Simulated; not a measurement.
# C9H27BrSi4: relaxing the atoms

The task, for C9H27BrSi4: one run (relaxing the atoms).

Computed with an electronic-structure code (DFT PBE, Gaussian basis def2-SVP, unless a step's input says otherwise).

**1. The starting structure**

Bond lengths (14 of 40 bonds, heavy atoms first): C1–Si2 1.867 Å, Si2–C3 1.866 Å, Si2–C4 1.867 Å, Si2–Si5 2.240 Å, Si5–Br6 2.254 Å, Si5–Si7 2.240 Å, Si7–C8 1.867 Å, Si7–C9 1.866 Å, Si7–C10 1.867 Å, Si5–Si11 2.240 Å, Si11–C12 1.867 Å, Si11–C13 1.867 Å, Si11–C14 1.866 Å, C1–H15 1.108 Å. Angles (14 of 78 angles, heavy atoms first): C1–Si2–C3 109.2°, C1–Si2–C4 109.3°, C1–Si2–Si5 110.6°, C3–Si2–C4 108.2°, C3–Si2–Si5 110.0°, C4–Si2–Si5 109.6°, Si2–Si5–Br6 108.4°, Si2–Si5–Si7 110.5°, Si2–Si5–Si11 110.5°, Br6–Si5–Si7 108.4°, Br6–Si5–Si11 108.4°, Si7–Si5–Si11 110.5°, Si5–Si7–C8 110.6°, Si5–Si7–C9 110.0°.

As a file:

```xyz
41

C    -0.2667    1.9495    2.0411
Si   -0.1178    2.1166    0.1878
C     1.4723    3.0030   -0.2215
C    -1.5399    3.1414   -0.4556
Si   -0.1440    0.1007   -0.7885
Br   -0.5458    0.3816   -2.9886
Si    1.8412   -0.9108   -0.5564
C     2.4566   -0.7524    1.1988
C     1.6907   -2.7189   -0.9920
C     3.0792   -0.1317   -1.7170
Si   -1.7776   -1.1679    0.0716
C    -1.2799   -1.8334    1.7431
C    -2.1332   -2.5944   -1.0796
C    -3.3384   -0.1615    0.2529
H    -1.2527    1.5138    2.2979
H     0.5390    1.2915    2.4234
H    -0.1771    2.9515    2.5082
H     1.4261    4.0398    0.1699
H     1.6075    3.0293   -1.3222
H     2.3258    2.4746    0.2477
H    -2.5018    2.6540   -0.2027
H    -1.4548    3.2403   -1.5570
H    -1.5063    4.1483    0.0082
H     2.6435    0.3144    1.4332
H     3.4019   -1.3219    1.3090
H     1.6988   -1.1573    1.8989
H     2.6978   -3.1835   -0.9846
H     1.2448   -2.8193   -2.0027
H     1.0486   -3.2301   -0.2474
H     2.7148   -0.2227   -2.7606
H     3.2119    0.9386   -1.4652
H     4.0527   -0.6543   -1.6201
H    -0.4118   -2.5128    1.6302
H    -1.0076   -0.9943    2.4140
H    -2.1293   -2.3956    2.1820
H    -2.9622   -3.2034   -0.6646
H    -1.2312   -3.2283   -1.1858
H    -2.4272   -2.2015   -2.0743
H    -3.5911    0.3065   -0.7205
H    -3.1884    0.6254    1.0186
H    -4.1685   -0.8251    0.5704
```

**2. Relaxing the atoms: C9H27BrSi4**

Contents of input.yaml:

```yaml
relax:
  f_tol: 0.001
  max_steps: 200
crystal:
  periodic: [false, false, false]
  atoms:
    - { symbol: C, position_ang: [-0.2667, 1.9495, 2.0411] }
    - { symbol: Si, position_ang: [-0.1178, 2.1166, 0.1878] }
    - { symbol: C, position_ang: [1.4723, 3.003, -0.2215] }
    - { symbol: C, position_ang: [-1.5399, 3.1414, -0.4556] }
    - { symbol: Si, position_ang: [-0.144, 0.1007, -0.7885] }
    - { symbol: Br, position_ang: [-0.5458, 0.3816, -2.9886] }
    - { symbol: Si, position_ang: [1.8412, -0.9108, -0.5564] }
    - { symbol: C, position_ang: [2.4566, -0.7524, 1.1988] }
    - { symbol: C, position_ang: [1.6907, -2.7189, -0.992] }
    - { symbol: C, position_ang: [3.0792, -0.1317, -1.717] }
    - { symbol: Si, position_ang: [-1.7776, -1.1679, 0.0716] }
    - { symbol: C, position_ang: [-1.2799, -1.8334, 1.7431] }
    - { symbol: C, position_ang: [-2.1332, -2.5944, -1.0796] }
    - { symbol: C, position_ang: [-3.3384, -0.1615, 0.2529] }
    - { symbol: H, position_ang: [-1.2527, 1.5138, 2.2979] }
    - { symbol: H, position_ang: [0.539, 1.2915, 2.4234] }
    - { symbol: H, position_ang: [-0.1771, 2.9515, 2.5082] }
    - { symbol: H, position_ang: [1.4261, 4.0398, 0.1699] }
    - { symbol: H, position_ang: [1.6075, 3.0293, -1.3222] }
    - { symbol: H, position_ang: [2.3258, 2.4746, 0.2477] }
    - { symbol: H, position_ang: [-2.5018, 2.654, -0.2027] }
    - { symbol: H, position_ang: [-1.4548, 3.2403, -1.557] }
    - { symbol: H, position_ang: [-1.5063, 4.1483, 0.0082] }
    - { symbol: H, position_ang: [2.6435, 0.3144, 1.4332] }
    - { symbol: H, position_ang: [3.4019, -1.3219, 1.309] }
    - { symbol: H, position_ang: [1.6988, -1.1573, 1.8989] }
    - { symbol: H, position_ang: [2.6978, -3.1835, -0.9846] }
    - { symbol: H, position_ang: [1.2448, -2.8193, -2.0027] }
    - { symbol: H, position_ang: [1.0486, -3.2301, -0.2474] }
    - { symbol: H, position_ang: [2.7148, -0.2227, -2.7606] }
    - { symbol: H, position_ang: [3.2119, 0.9386, -1.4652] }
    - { symbol: H, position_ang: [4.0527, -0.6543, -1.6201] }
    - { symbol: H, position_ang: [-0.4118, -2.5128, 1.6302] }
    - { symbol: H, position_ang: [-1.0076, -0.9943, 2.414] }
    - { symbol: H, position_ang: [-2.1293, -2.3956, 2.182] }
    - { symbol: H, position_ang: [-2.9622, -3.2034, -0.6646] }
    - { symbol: H, position_ang: [-1.2312, -3.2283, -1.1858] }
    - { symbol: H, position_ang: [-2.4272, -2.2015, -2.0743] }
    - { symbol: H, position_ang: [-3.5911, 0.3065, -0.7205] }
    - { symbol: H, position_ang: [-3.1884, 0.6254, 1.0186] }
    - { symbol: H, position_ang: [-4.1685, -0.8251, 0.5704] }
basis:
  gaussian: { orbitals: def2-SVP }
hamiltonian:
  xc: pbe
```

Started as:

```bash
> dft run input.yaml --threads 12 --pin off --max-ram 16384MiB --backend cpu --events-out ev --progress --plain --runs-dir out
```

What it wrote:

```text
Warning: RAYON_NUM_THREADS=12 ignored (pool sized by the plan → 12); use --threads N
The last accepted step is kept in <dir> (removed where the run ends without a failure and the disk answers)
Engine: dft, x86_64-unknown-linux-gnu
Functional definition: PBE
  parameter kappa = 0.804
  parameter beta = 0.06672455060314922
  exchange = pbe_x(kappa = kappa, mu = beta*pi^2/3)
  correlation = pbe_c(beta = beta)
4117 factors; their error is unknown
mean field evaluation 1: about -111217.5765 eV, gradient 1.4e2 eV
mean field evaluation 2: about -111143.1874 eV, gradient 2.0e2 eV
mean field evaluation 4: about -111268.0835 eV, gradient 1.4e1 eV
mean field evaluation 8: about -111268.7065 eV, gradient 3.5e-1 eV
mean field evaluation 16: about -111268.4470 eV, gradient 2.7e-3 eV
mean field -111268.44703655 eV, -4089.0400081311 hartree, gradient 6.0e-5 eV, S^2 0.000000; 0 other end points of the search recorded, 0 dependent functions left out
the calculation of the forces begins
reference -111268.44709555 eV, -4089.0400102991 hartree; 86, 86 occupied and 279, 279 virtual orbitals, 4117 factors
relax step   1: F+E_penalty+E_count = -111268.44703655 eV  Δ(F+E_penalty+E_count) = +0.000e0 eV  max|allowed force component| = 1.035e0 eV/Å  Δτ_max = 0.0000 Å  (32 SCF iters, accepted)
these checks for a lower state are left out or cut short: starts, cluster_reference, orbital_swaps, neighbouring_geometries, increment
4117 factors; their error is unknown
mean field -111268.98497764 eV, -4089.0597771014 hartree, gradient 1.7e-5 eV, S^2 0.000000; 0 other end points of the search recorded, 0 dependent functions left out
the calculation of the forces begins
reference -111268.98503895 eV, -4089.0597793544 hartree; 86, 86 occupied and 279, 279 virtual orbitals, 4117 factors
relax step   2: F+E_penalty+E_count = -111268.98497764 eV  Δ(F+E_penalty+E_count) = -5.379e-1 eV  max|allowed force component| = 2.683e-1 eV/Å  Δτ_max = 0.1822 Å  (31 SCF iters, accepted)
these checks for a lower state are left out or cut short: starts, cluster_reference, orbital_swaps, neighbouring_geometries, increment
4117 factors; their error is unknown
mean field evaluation 32: about -111269.0178 eV, gradient 1.3e-3 eV
mean field -111269.01776940 eV, -4089.0609821764 hartree, gradient 1.2e-5 eV, S^2 0.000000; 0 other end points of the search recorded, 0 dependent functions left out
the calculation of the forces begins
reference -111269.01783130 eV, -4089.0609844510 hartree; 86, 86 occupied and 279, 279 virtual orbitals, 4117 factors
relax step   3: F+E_penalty+E_count = -111269.01776940 eV  Δ(F+E_penalty+E_count) = -3.279e-2 eV  max|allowed force component| = 1.948e-1 eV/Å  Δτ_max = 0.0890 Å  (30 SCF iters, accepted)
[... from here on, the SCF cycles and remarks between the steps are left out ...]
relax step   4: F+E_penalty+E_count = -111269.02831560 eV  Δ(F+E_penalty+E_count) = -1.055e-2 eV  max|allowed force component| = 3.158e-2 eV/Å  Δτ_max = 0.0473 Å  (31 SCF iters, accepted)
relax step   5: F+E_penalty+E_count = -111269.02971004 eV  Δ(F+E_penalty+E_count) = -1.394e-3 eV  max|allowed force component| = 3.091e-2 eV/Å  Δτ_max = 0.0168 Å  (32 SCF iters, accepted)
relax step   6: F+E_penalty+E_count = -111269.03208746 eV  Δ(F+E_penalty+E_count) = -2.377e-3 eV  max|allowed force component| = 4.221e-2 eV/Å  Δτ_max = 0.0577 Å  (31 SCF iters, accepted)
relax step   7: F+E_penalty+E_count = -111269.03322821 eV  Δ(F+E_penalty+E_count) = -1.141e-3 eV  max|allowed force component| = 3.346e-2 eV/Å  Δτ_max = 0.0405 Å  (31 SCF iters, accepted)
relax step   8: F+E_penalty+E_count = -111269.03413374 eV  Δ(F+E_penalty+E_count) = -9.055e-4 eV  max|allowed force component| = 9.739e-3 eV/Å  Δτ_max = 0.0447 Å  (31 SCF iters, accepted)
relax step   9: F+E_penalty+E_count = -111269.03452794 eV  Δ(F+E_penalty+E_count) = -3.942e-4 eV  max|allowed force component| = 1.485e-2 eV/Å  Δτ_max = 0.0234 Å  (31 SCF iters, accepted)
relax step  10: F+E_penalty+E_count = -111269.03492231 eV  Δ(F+E_penalty+E_count) = -3.944e-4 eV  max|allowed force component| = 2.281e-2 eV/Å  Δτ_max = 0.0327 Å  (30 SCF iters, accepted)
relax step  11: F+E_penalty+E_count = -111269.03100682 eV  Δ(F+E_penalty+E_count) = +3.915e-3 eV  max|allowed force component| = 1.179e-1 eV/Å  Δτ_max = 0.1142 Å  (29 SCF iters, rejected (line search))
relax step  12: F+E_penalty+E_count = -111269.03521371 eV  Δ(F+E_penalty+E_count) = -2.914e-4 eV  max|allowed force component| = 4.770e-3 eV/Å  Δτ_max = 0.0426 Å  (31 SCF iters, accepted)
relax step  13: F+E_penalty+E_count = -111269.03523058 eV  Δ(F+E_penalty+E_count) = -1.686e-5 eV  max|allowed force component| = 5.245e-3 eV/Å  Δτ_max = 0.0040 Å  (25 SCF iters, accepted)
relax step  14: F+E_penalty+E_count = -111269.03524236 eV  Δ(F+E_penalty+E_count) = -1.178e-5 eV  max|allowed force component| = 1.729e-3 eV/Å  Δτ_max = 0.0021 Å  (23 SCF iters, accepted)
relax step  15: F+E_penalty+E_count = -111269.03524492 eV  Δ(F+E_penalty+E_count) = -2.563e-6 eV  max|allowed force component| = 8.216e-4 eV/Å  Δτ_max = 0.0012 Å  (23 SCF iters, accepted)
these checks for a lower state are left out or cut short: starts, cluster_reference, orbital_swaps, neighbouring_geometries, increment
4117 factors; their error is unknown
mean field -111269.03524564 eV, -4089.0616244165 hartree, gradient 1.9e-5 eV, S^2 0.000000; 0 other end points of the search recorded, 0 dependent functions left out
the calculation of the forces begins
reference -111269.03530815 eV, -4089.0616267136 hartree; 86, 86 occupied and 279, 279 virtual orbitals, 4117 factors
relax step  16: F+E_penalty+E_count = -111269.03524564 eV  Δ(F+E_penalty+E_count) = -7.246e-7 eV  max|allowed force component| = 5.388e-4 eV/Å  Δτ_max = 0.0011 Å  (23 SCF iters, accepted)
4117 factors; their error is unknown
mean field evaluation 128: about -111269.2446 eV, gradient 4.5e0 eV
mean field -111269.03524564 eV, -4089.0616244165 hartree, gradient 1.8e-5 eV, S^2 0.000000; 1 other end points of the search recorded, 0 dependent functions left out
the calculation of the forces begins
reference -111269.03530815 eV, -4089.0616267136 hartree; 86, 86 occupied and 279, 279 virtual orbitals, 4117 factors
Total energy: -111269.03530815 eV, -4089.0616267136 hartree
Atom 0 at    -0.146622     2.192664     2.132775 Å, force     0.000069     0.000053    -0.000423 eV/Å
Atom 1 at    -0.102011     2.288483     0.231042 Å, force     0.000009     0.000375    -0.000195 eV/Å
Atom 2 at     1.471683     3.200332    -0.321224 Å, force    -0.000380    -0.000285     0.000075 eV/Å
Atom 3 at    -1.619905     3.233255    -0.407083 Å, force     0.000183    -0.000110     0.000180 eV/Å
Atom 4 at    -0.119804     0.084400    -0.658593 Å, force     0.000135     0.000016     0.000521 eV/Å
Atom 5 at    -0.533365     0.371684    -2.924820 Å, force    -0.000115    -0.000015    -0.000387 eV/Å
Atom 6 at     1.988972    -1.008510    -0.569203 Å, force     0.000167    -0.000214    -0.000130 eV/Å
Atom 7 at     2.628872    -0.982682     1.224576 Å, force    -0.000096    -0.000099    -0.000457 eV/Å
Atom 8 at     1.812906    -2.808621    -1.153865 Å, force     0.000136     0.000445     0.000108 eV/Å
Atom 9 at     3.211061    -0.106270    -1.707770 Å, force    -0.000211    -0.000046     0.000285 eV/Å
Atom 10 at    -1.927121    -1.250919     0.116188 Å, force    -0.000223    -0.000239    -0.000116 eV/Å
Atom 11 at    -1.529168    -1.881085     1.869000 Å, force    -0.000155     0.000245    -0.000385 eV/Å
Atom 12 at    -2.170568    -2.719512    -1.061813 Å, force    -0.000121     0.000082     0.000329 eV/Å
Atom 13 at    -3.524389    -0.221382     0.159824 Å, force     0.000539    -0.000131    -0.000024 eV/Å
Atom 14 at    -1.075326     1.703642     2.492479 Å, force    -0.000210    -0.000046     0.000181 eV/Å
Atom 15 at     0.716003     1.622691     2.534967 Å, force     0.000074    -0.000033     0.000168 eV/Å
Atom 16 at    -0.111615     3.212839     2.570763 Å, force     0.000012     0.000010     0.000082 eV/Å
Atom 17 at     1.441126     4.259583     0.011625 Å, force     0.000039     0.000145     0.000062 eV/Å
Atom 18 at     1.565602     3.190919    -1.426239 Å, force     0.000088     0.000041    -0.000132 eV/Å
Atom 19 at     2.384355     2.736426     0.105359 Å, force     0.000263     0.000006     0.000043 eV/Å
Atom 20 at    -2.565583     2.777620    -0.050957 Å, force    -0.000137     0.000091     0.000003 eV/Å
Atom 21 at    -1.639196     3.231648    -1.515842 Å, force    -0.000010    -0.000008    -0.000042 eV/Å
Atom 22 at    -1.592612     4.288252    -0.061053 Å, force    -0.000042    -0.000067    -0.000092 eV/Å
Atom 23 at     2.785055     0.055000     1.584907 Å, force     0.000129     0.000218     0.000186 eV/Å
Atom 24 at     3.602171    -1.513439     1.293900 Å, force     0.000043    -0.000030     0.000084 eV/Å
Atom 25 at     1.922006    -1.481356     1.919141 Å, force    -0.000036    -0.000102     0.000173 eV/Å
Atom 26 at     2.809358    -3.296481    -1.206890 Å, force     0.000107    -0.000138    -0.000019 eV/Å
Atom 27 at     1.355814    -2.852143    -2.163386 Å, force    -0.000062    -0.000051    -0.000173 eV/Å
Atom 28 at     1.179912    -3.403210    -0.463981 Å, force    -0.000099    -0.000207     0.000033 eV/Å
Atom 29 at     2.811049    -0.053119    -2.740683 Å, force    -0.000020     0.000026    -0.000078 eV/Å
Atom 30 at     3.402195     0.930243    -1.364493 Å, force     0.000164     0.000110    -0.000022 eV/Å
Atom 31 at     4.181799    -0.645025    -1.737890 Å, force    -0.000093     0.000052    -0.000027 eV/Å
Atom 32 at    -0.626170    -2.525756     1.872967 Å, force     0.000137    -0.000188     0.000058 eV/Å
Atom 33 at    -1.352946    -1.044133     2.575535 Å, force     0.000008     0.000015     0.000191 eV/Å
Atom 34 at    -2.375057    -2.483710     2.262874 Å, force    -0.000025    -0.000008     0.000066 eV/Å
Atom 35 at    -3.056821    -3.316162    -0.758385 Å, force     0.000057    -0.000022    -0.000138 eV/Å
Atom 36 at    -1.288333    -3.390591    -1.067591 Å, force    -0.000008    -0.000145    -0.000037 eV/Å
Atom 37 at    -2.331183    -2.361656    -2.099049 Å, force     0.000009     0.000034    -0.000037 eV/Å
Atom 38 at    -3.728744     0.231222    -0.831820 Å, force    -0.000076     0.000074    -0.000092 eV/Å
Atom 39 at    -3.463348     0.597481     0.905418 Å, force    -0.000150     0.000215     0.000115 eV/Å
Atom 40 at    -4.390152    -0.862923     0.429292 Å, force    -0.000100    -0.000071     0.000065 eV/Å
Dipole moment:     0.085158    -0.059126     0.467777 e Å
```

Run time: 58 s. Hardware: 12 threads of Intel Xeon 6975P-C (Granite Rapids), shared host; peak memory 1.2 GiB.

Step by step:

| step | E - E(step 1) (eV) | largest force component (eV/Å) |
| --- | --- | --- |
| 1 | 0.0000 | 1.0353 |
| 2 | -0.5379 | 0.2683 |
| 3 | -0.5707 | 0.1948 |
| 4 | -0.5813 | 0.0316 |
| 5 | -0.5827 | 0.0309 |
| 6 | -0.5850 | 0.0422 |
| 7 | -0.5862 | 0.0335 |
| 8 | -0.5871 | 0.0097 |
| 9 | -0.5875 | 0.0149 |
| 10 | -0.5879 | 0.0228 |
| 11 | -0.5840 | 0.1179 |
| 12 | -0.5882 | 0.0048 |
| 13 | -0.5882 | 0.0052 |
| 14 | -0.5882 | 0.0017 |
| 15 | -0.5882 | 0.0008 |
| 16 | -0.5882 | 0.0005 |

Step 1 is the start. Step 11 was tried and not accepted.

Before: Bond lengths (14 of 40 bonds, heavy atoms first): C1–Si2 1.867 Å, Si2–C3 1.866 Å, Si2–C4 1.867 Å, Si2–Si5 2.240 Å, Si5–Br6 2.254 Å, Si5–Si7 2.240 Å, Si7–C8 1.867 Å, Si7–C9 1.866 Å, Si7–C10 1.867 Å, Si5–Si11 2.240 Å, Si11–C12 1.867 Å, Si11–C13 1.867 Å, Si11–C14 1.866 Å, C1–H15 1.108 Å. Angles (14 of 78 angles, heavy atoms first): C1–Si2–C3 109.2°, C1–Si2–C4 109.3°, C1–Si2–Si5 110.6°, C3–Si2–C4 108.2°, C3–Si2–Si5 110.0°, C4–Si2–Si5 109.6°, Si2–Si5–Br6 108.4°, Si2–Si5–Si7 110.5°, Si2–Si5–Si11 110.5°, Br6–Si5–Si7 108.4°, Br6–Si5–Si11 108.4°, Si7–Si5–Si11 110.5°, Si5–Si7–C8 110.6°, Si5–Si7–C9 110.0°.

After: Bond lengths (14 of 40 bonds, heavy atoms first): C1–Si2 1.905 Å, Si2–C3 1.901 Å, Si2–C4 1.898 Å, Si2–Si5 2.377 Å, Si5–Br6 2.321 Å, Si5–Si7 2.377 Å, Si7–C8 1.905 Å, Si7–C9 1.901 Å, Si7–C10 1.898 Å, Si5–Si11 2.377 Å, Si11–C12 1.905 Å, Si11–C13 1.898 Å, Si11–C14 1.901 Å, C1–H15 1.110 Å. Angles (14 of 78 angles, heavy atoms first): C1–Si2–C3 109.5°, C1–Si2–C4 110.0°, C1–Si2–Si5 109.1°, C3–Si2–C4 109.0°, C3–Si2–Si5 110.0°, C4–Si2–Si5 109.2°, Si2–Si5–Br6 104.6°, Si2–Si5–Si7 113.9°, Si2–Si5–Si11 113.9°, Br6–Si5–Si7 104.6°, Br6–Si5–Si11 104.6°, Si7–Si5–Si11 113.8°, Si5–Si7–C8 109.1°, Si5–Si7–C9 110.0°.

**3. Summary of results**

| step | energy (eV) | charge | 2S+1 typed | ⟨S²⟩ | dipole (D) | time |
| --- | --- | --- | --- | --- | --- | --- |
| 2 | -111269.035 | 0 | 1 | 0.00 | 2.30 | 58 s |

In words: The values hold for the settings typed; their convergence was not tested in this session.
